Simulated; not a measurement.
**CsLiCr2Te2S3: the effect of Hubbard term**

The system is CsLiCr2Te2S3.

```
Cs Li Cr Te S
1.0
     3.31929    1.91639    6.87982
    -3.31929    1.91639    6.87982
     0.00000   -3.83279    6.87982
Cs Li Cr Te S
1 1 2 2 3
Direct
  0.00000 0.00000 0.00000
  0.50000 0.50000 0.50000
  0.79848 0.79848 0.79848
  0.20152 0.20152 0.20152
  0.67990 0.67990 0.67990
  0.32010 0.32010 0.32010
  0.13626 0.86374 0.50000
  0.50000 0.13626 0.86374
  0.86374 0.50000 0.13626
```

The cell was built by a generator and needn't be a form met in nature.

Alike in all runs:

- Program: an electronic-structure code
- Task: projected density of states
- Functional: PBE
- Potentials or basis: built-in PAW
- Cutoff: 420 eV (not typed: the program's choice for these potentials)
- k mesh: 5 × 5 × 5
- Occupations: fermi-dirac, width 0.05 eV
- Spin: collinear spin, ferromagnetic start
- Starting moments: [0.0, 0.0, 3.0, 3.0, 0.0, 0.0, 0.0, 0.0, 0.0] μB
- Hubbard projectors: ortho-atomic (the default)
- Double counting: fll (the default)

```csv
Hubbard term,pressure (GPa),moment (μB),largest force (eV/Å)
Cr d U = 2 eV,1.6,4.05,0.64
Cr d U = 4 eV,3.4,4.23,1.38
Cr d U = 6 eV,5.0,4.46,1.98
Cr d U = 8 eV,?,?,?
```

Q: What does the run with Hubbard term Cr d U = 8 eV give?

A: Pressure 6.3 GPa; moment 4.66 μB; largest force 2.41 eV/Å.

Worked out: A straight line through the other rows of the pressure, of slope 0.85 GPa per eV, extrapolates to 6.7 GPa, against the run's 6.3. A straight line through the other rows of the moment, of slope 0.102 μB per eV, extrapolates to 4.66 μB, against the run's 4.66. A straight line through the other rows of the largest force, of slope 0.335 eV/Å per eV, extrapolates to 2.67 eV/Å, against the run's 2.41.

Caveats: the magnetic or orbital state may not be the lowest; only a ferromagnetic start was run, and an antiferromagnetic order may lie lower in energy; the density of states is complete only up to the lowest level of the last band computed; forces of over 1 eV/Å show positions far from the minimum, so gaps and moduli don't describe the material at rest (some runs).

Run times: 4 timed runs behind this (inputs of 9 atoms) needed 67 s to 2.2 min of wall time each, on 8 threads of Intel Xeon Platinum 8259CL (Skylake/Cascade Lake). Launch command: `dft run input.yaml --threads 8 --pin off --max-ram 20480MiB --backend cpu --events-out ev --progress --plain --runs-dir out`. The hosts were shared with other jobs. The program was a development build.
